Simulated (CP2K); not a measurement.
# InNH2Br (SMILES [NH2][In][Br]): IPEA1-xTB

Aim: the energy difference between two shapes of InNH2Br at IPEA1-xTB, from 2 runs. 

The results are computed with CP2K 2026.2.

3 further runs of the same task are left out: 3 set aside as unsound or not needed.

**1. Starting point**

The species is InNH2Br (5 atoms), meant as a doublet with charge 0. As SMILES, `[NH2][In][Br]`. The shape is that of a PBE0-D4/def2-TZVP optimisation. This is one conformer, not always the lowest.

Bond lengths: N1–In2 2.070 Å, In2–Br3 2.517 Å, N1–H4 1.017 Å, N1–H5 1.014 Å. Angles: N1–In2–Br3 114.0°, In2–N1–H4 110.8°, In2–N1–H5 113.4°, H4–N1–H5 107.5°.

**2. Energy and gradient at IPEA1-xTB**

The input, molecule.xyz:

```xyz
5

N     -0.067100    -0.340700     0.924600
In    -0.171800    -0.597300    -1.127000
Br    -0.537600     1.537500    -2.408700
H      0.503000     0.467700     1.159100
H      0.323500    -1.140900     1.410600
```

The input, calc.inp:

```
&GLOBAL
  PROJECT_NAME calc
  RUN_TYPE ENERGY_FORCE
  PRINT_LEVEL MEDIUM
&END GLOBAL

&FORCE_EVAL
  METHOD QS
  &DFT
    CHARGE 0
    MULTIPLICITY 2
    UKS T
    &QS
      METHOD XTB
      EPS_DEFAULT 1.0E-10
      &XTB
        GFN_TYPE TBLITE
        &TBLITE
          METHOD IPEA1
        &END TBLITE
        CHECK_ATOMIC_CHARGES F
      &END XTB
    &END QS
    ! no periodic images
    &POISSON
      PERIODIC NONE
      POISSON_SOLVER ANALYTIC
    &END POISSON
    &SCF
      SCF_GUESS ATOMIC
      EPS_SCF 1.0E-07
      MAX_SCF 150
      ADDED_MOS 4
      &DIAGONALIZATION
        ALGORITHM STANDARD
      &END DIAGONALIZATION
      &MIXING
        METHOD DIRECT_P_MIXING
        ALPHA 0.4
      &END MIXING
    &END SCF
    ! extra output
    &PRINT
      &MOMENTS
        PERIODIC F
        REFERENCE COM
        MAX_MOMENT 1
      &END MOMENTS
      &MO ON
        ENERGIES T
        OCCUPATION_NUMBERS T
        NDIGITS 6
        &EACH
          QS_SCF 0
        &END EACH
        ADD_LAST NUMERIC
      &END MO
      &HIRSHFELD OFF
      &END HIRSHFELD
    &END PRINT
  &END DFT
  &SUBSYS
    &CELL
      ABC [angstrom] 13 14.7 15.8
      PERIODIC NONE
    &END CELL
    &TOPOLOGY
      COORD_FILE_NAME molecule.xyz
      COORD_FILE_FORMAT XYZ
      &CENTER_COORDINATES
      &END CENTER_COORDINATES
    &END TOPOLOGY
  &END SUBSYS
  &PRINT
    &FORCES ON
    &END FORCES
  &END PRINT
&END FORCE_EVAL
```

Launch:

```
OMP_NUM_THREADS=1 cp2k.psmp calc.inp > calc.out
```

Standard output:

```text
CP2K| version string:                                       CP2K version 2026.2
[...]
 GLOBAL| Method name                                                        CP2K
[...]
 GLOBAL| Run type                                                   ENERGY_FORCE
[...]
                             - Atoms:                                          5
[...]
                             - Spherical basis functions:                     27
[...]
 Number of electrons:                                                          9
[...]
  *** SCF run converged in    21 steps ***
[...]
  Fermi energy:                                                -0.34963055865265
[...]
 TB_DIPOLE| Moment [Debye]          0.73415710      -0.72404691       0.03265404
 TB_DIPOLE| Derivative [a.u.]       0.00000000       0.00000000       0.00000000
[...]
 ENERGY| Total FORCE_EVAL ( QS ) energy [hartree]            -10.289242125917937
 FORCES| Atomic forces [hartree/bohr]
 FORCES|   Atom     x               y               z               |f|
 FORCES|      1 -1.77626267E-02  3.58945291E-03  9.51021586E-03   2.04655634E-02
 FORCES|      2  5.08102332E-03 -2.64793703E-02 -1.13170382E-02   2.92412244E-02
 FORCES|      3 -4.62006407E-03  2.15780024E-02 -9.39503222E-03   2.39837822E-02
 FORCES|      4  1.13123165E-02  6.90044050E-03  3.11250275E-03   1.36114752E-02
 FORCES|      5  5.98935100E-03 -5.58852547E-03  8.08935178E-03   1.15126693E-02
 FORCES| Sum    -2.60208521E-18  4.77048956E-17  5.89805982E-17
 FORCES| Total atomic force                                       7.59028252E-17
[...]
```

Wall time 1.4 s (1 thread of AMD EPYC 7R43 (Zen 3), shared host); peak memory 0.18 GiB.

**3. The distorted shape**

The input, molecule.xyz:

```xyz
5

N     -0.083586    -0.365623     0.971536
In    -0.059905    -0.628733    -1.161002
Br    -0.656130     1.463890    -2.387423
H      0.667557     0.563284     1.242443
H      0.340828    -1.152314     1.344517
```

The input, run.inp:

```
&GLOBAL
  PROJECT run
  RUN_TYPE ENERGY_FORCE
  PRINT_LEVEL MEDIUM
&END GLOBAL

&FORCE_EVAL
  METHOD Quickstep
  &DFT
    MULTIPLICITY 2
    SPIN_POLARIZED T
    &QS
      METHOD XTB
      EPS_DEFAULT 1.0E-10
      &XTB
        GFN_TYPE TBLITE
        &TBLITE
          METHOD IPEA1
        &END TBLITE
        CHECK_ATOMIC_CHARGES F
      &END XTB
    &END QS
    &POISSON
      PERIODIC NONE
      POISSON_SOLVER ANALYTIC
    &END POISSON
    &SCF
      SCF_GUESS ATOMIC
      EPS_SCF 1.0E-07
      MAX_SCF 150
      ADDED_MOS 4
      &DIAGONALIZATION
        ALGORITHM STANDARD
      &END DIAGONALIZATION
      &MIXING
        METHOD DIRECT_P_MIXING
        ALPHA 0.4
      &END MIXING
    &END SCF
    &PRINT
      &MOMENTS
        PERIODIC F
        REFERENCE COM
        MAX_MOMENT 1
      &END MOMENTS
      &MO ON
        ENERGIES T
        OCCUPATION_NUMBERS T
        NDIGITS 6
        &EACH
          QS_SCF 0
        &END EACH
        ADD_LAST NUMERIC
      &END MO
      &HIRSHFELD OFF
      &END HIRSHFELD
    &END PRINT
  &END DFT
  &SUBSYS
    &CELL
      ABC 13.3 14.6 15.7
      PERIODIC NONE
    &END CELL
    &TOPOLOGY
      COORD_FILE_NAME molecule.xyz
      COORD_FILE_FORMAT XYZ
      &CENTER_COORDINATES
      &END CENTER_COORDINATES
    &END TOPOLOGY
  &END SUBSYS
  &PRINT
    &FORCES ON
    &END FORCES
  &END PRINT
&END FORCE_EVAL
```

Launch:

```
OMP_NUM_THREADS=1 cp2k.psmp -i run.inp > run.out 2>&1
```

Standard output:

```text
CP2K| version string:                                       CP2K version 2026.2
[...]
 GLOBAL| Method name                                                        CP2K
[...]
 GLOBAL| Run type                                                   ENERGY_FORCE
[...]
                             - Atoms:                                          5
[...]
                             - Spherical basis functions:                     27
[...]
 Number of electrons:                                                          9
[...]
  *** SCF run converged in    20 steps ***
[...]
  Fermi energy:                                                -0.35460628341978
[...]
 TB_DIPOLE| Moment [Debye]          0.95588253      -0.61030751      -0.10006545
 TB_DIPOLE| Derivative [a.u.]       0.00000000       0.00000000       0.00000000
[...]
 ENERGY| Total FORCE_EVAL ( QS ) energy [hartree]            -10.264096621238286
 FORCES| Atomic forces [hartree/bohr]
 FORCES|   Atom     x               y               z               |f|
 FORCES|      1  2.89111708E-02  1.30494028E-01 -1.21798984E-02   1.34212134E-01
 FORCES|      2  9.33558081E-03 -2.66238993E-02  1.59922492E-02   3.24304967E-02
 FORCES|      3 -8.84680115E-03  2.82811381E-02 -1.41262767E-02   3.28274330E-02
 FORCES|      4 -6.07591312E-02 -8.21526881E-02 -2.38734048E-02   1.04931767E-01
 FORCES|      5  3.13591808E-02 -4.99985784E-02  3.41873307E-02   6.82057889E-02
 FORCES| Sum    -1.38777878E-17  3.46944695E-17  6.93889390E-18
 FORCES| Total atomic force                                       3.80058872E-17
[...]
```

Run time: 1.3 s. Hardware: 1 thread of AMD EPYC 7R43 (Zen 3), shared host; peak memory 0.19 GiB.

**4. What came out**

Level: IPEA1-xTB.

| quantity | value |
| --- | --- |
| first shape: total energy | -10.28924 Eh |
| first shape: dipole moment (from atomic charges alone) | 1.03 D |
| first shape: HOMO energy (highest over α and β) | -9.72 eV |
| first shape: LUMO energy (lowest over α and β) | -9.31 eV |
| first shape: largest force on an atom | 1.504 eV/Å |
| distorted shape: total energy | -10.26410 Eh |
| distorted shape: dipole moment (from atomic charges alone) | 1.14 D |
| distorted shape: HOMO energy (highest over α and β) | -9.86 eV |
| distorted shape: LUMO energy (lowest over α and β) | -9.44 eV |
| distorted shape: largest force on an atom | 6.901 eV/Å |
| energy change with the atoms displaced | 0.684 eV |

What this shows: With the atoms displaced the energy rises by 0.68 eV (15.8 kcal/mol). The first shape isn't relaxed at this level, so the change isn't measured from a minimum. The largest force (first shape) is 1.50 eV/Å: the shape isn't a stationary point for this species at this level. The dipole (first shape) comes from point charges on the atoms alone, without atomic dipoles, so it is partial. The dipole (distorted shape) comes from point charges on the atoms alone, without atomic dipoles, so it is partial.
